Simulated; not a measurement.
I need a surface slab of ScCu, space group Pm-3m. Use the program through its Python package. Use (first run): r2SCAN, PAW, cutoff 630 eV, 5×5×1 k-points, Fermi-Dirac smearing of 0.1 eV, D3BJ dispersion.

```yaml
crystal:
  lattice:
    - [3.25600, 0.00000, 0.00000]
    - [0.00000, 3.25600, 0.00000]
    - [0.00000, 0.00000, 3.25600]
  atoms:
    - { symbol: Sc, position: [0.50000, 0.50000, 0.50000] }
    - { symbol: Cu, position: [0.00000, 0.00000, 0.00000] }
```

The script, `slab.py`:
```python
import dft as az
from ase import Atoms
from ase.build import surface
import numpy as np

atoms = Atoms(
    ['Sc', 'Cu'],
    scaled_positions=[
        [0.5, 0.5, 0.5],
        [0.0, 0.0, 0.0],
    ],
    cell=[
        [3.256, 0.0, 0.0],
        [0.0, 3.256, 0.0],
        [0.0, 0.0, 3.256],
    ],
    pbc=True,
)
slab = surface(atoms, (0, 0, 1), 3, vacuum=6.0)
slab.pbc = True

print(slab.get_chemical_formula(), 'area {:.3f} A^2, cell height {:.2f} A'.format(np.linalg.norm(np.cross(slab.cell[0], slab.cell[1])), slab.cell[2, 2]))


def settings(structure):
    return (
        az.Crystal.from_ase(structure).calculation()
        .functional('r2scan', dispersion='d3bj')
        .basis(630, xc_grid=2)
        .occupations('fermi_dirac')
        .scf(tolerance=1e-07, extra_bands=16)
    )


job = settings(slab).kpoints(5, 5, 1).electric_field(axis=3, dipole_correction=True).potential().forces()
res = job.run(threads=1, pin='off')
rep = res.report

print(f'slab free energy {rep["free_energy_ev"]:.4f} eV, Fermi level {rep["fermi_energy_ev"]:.3f} eV')
for key, value in rep['work_function'].items():
    if isinstance(value, float):
        print(f'{key:34s} {value:12.5f}')

bulk = settings(atoms).kpoints(7, 7, 7).run(threads=1, pin='off').report
excess = rep['free_energy_ev'] - bulk['free_energy_ev'] * len(slab) / len(atoms)
area = np.linalg.norm(np.cross(slab.cell[0], slab.cell[1]))
print(f'mean surface energy {excess / (2 * area) * 16.02177:.3f} J/m^2 ({1000 * excess / (2 * area):.1f} meV/A^2)')

v = res.potential()
profile = (v.v_es_ev + (0 if v.v_field_ev is None else v.v_field_ev)).mean(axis=(0, 1))
height = res.lattice.cell_ang[2][2]
print('z (A)   planar potential less the Fermi level (eV)')
for i in range(0, len(profile), max(len(profile) // 24, 1)):
    print(f'{i * height / len(profile):6.2f} {profile[i] - rep["fermi_energy_ev"]:9.3f}')
```

Running `python slab.py` prints:
```text
Cu3Sc3 area 10.602 A^2, cell height 20.14 A
DeckWarning: the engine holds no damping parameters fitted to this dispersion correction and functional, so the run takes those fitted to r2scan beside the three-body term, which d3bj leaves out (hamiltonian.dispersion, under Limitations)
RunWarning: efield: at this solve's end the planar-averaged density reaches 2.31e-4 e/Å³ inside the ramp window [0.9003, 0.0997] (bound 1e-5 e/Å³); the window's nearer edge stands 3.99 Å from this [...]
RunWarning: The output density's exchange-correlation potential varies sharply where the density is thin. Do not read a vacuum level from v_tot or v_xc, or from such a field of the output density. On [...]
slab free energy -26315.8990 eV, Fermi level 4.286 eV
ramp_position                           0.95000
ramp_width                              0.10000
amplitude_v_ang                         0.00000
dipole_field_v_ang                      0.02636
dipole_moment_e_ang                     0.03110
phi_plus_ev                             3.62802
phi_minus_ev                            4.16162
vacuum_level_plus_ev                    7.91426
vacuum_level_minus_ev                   8.44785
flatness_plus_ev_ang                    0.02443
flatness_minus_ev_ang                   0.00411
ramp_density_extremum_e_ang3            0.00023
ramp_density_minimum_e_ang3             0.00000
ramp_density_bound_e_ang3               0.00001
ramp_density_effective_e_ang3           0.00023
plane_spacing_ang                       0.11189
mean surface energy 1.984 J/m^2 (123.8 meV/A^2)
z (A)   planar potential less the Fermi level (eV)
  0.00     3.898
  0.78     4.103
  1.57     4.161
  2.35     4.157
  3.13     4.140
  3.92     4.023
  4.70     3.244
  5.48    -3.369
  6.27    -7.569
  7.05    -5.924
  7.83   -10.777
  8.62    -4.351
  9.40    -8.089
 10.18    -4.507
 10.97   -11.549
 11.75    -3.868
 12.53    -8.214
 13.31    -3.795
 14.10   -11.782
 14.88    -3.427
 15.66     1.877
 16.45     3.243
 17.23     3.557
 18.01     3.620
 18.80     3.632
 19.58     3.751
```
(Warnings from the package without file and line, shortened.)

The settings weren't tested for convergence. The dispersion term runs with damping parameters of another functional. Dispersion corrections can be off by several per cent in the lattices of metals, and by several GPa in the pressure at a fixed cell. The density doesn't vanish in the vacuum (a short gap or a low cutoff), which blurs the vacuum level. The mesh is modest for a metal, so energies can be off by several to tens of meV an atom and pressures by half a GPa or more; differences at equal mesh fare better. An absolute Fermi energy rests on an arbitrary zero of the periodic potential and has no direct meaning. The structure is a deposited one; some such entries were measured under pressure or heat, so a shift against it needn't be the functional's error alone. The slab is thin and cut from the structure as given; a cut can leave two unlike or polar faces, and the surface energy is then their mean. Miller indices refer to the vectors of the cell as typed, and the lattice isn't relaxed for this functional, so relaxation and surface energy can hold strain. Wall time of the script: 34 s on 1 thread of Arm Neoverse V2, with other jobs on the host, peak memory 0.72 GiB.

(Lines on the test bed's own set-up are left out of the output.)
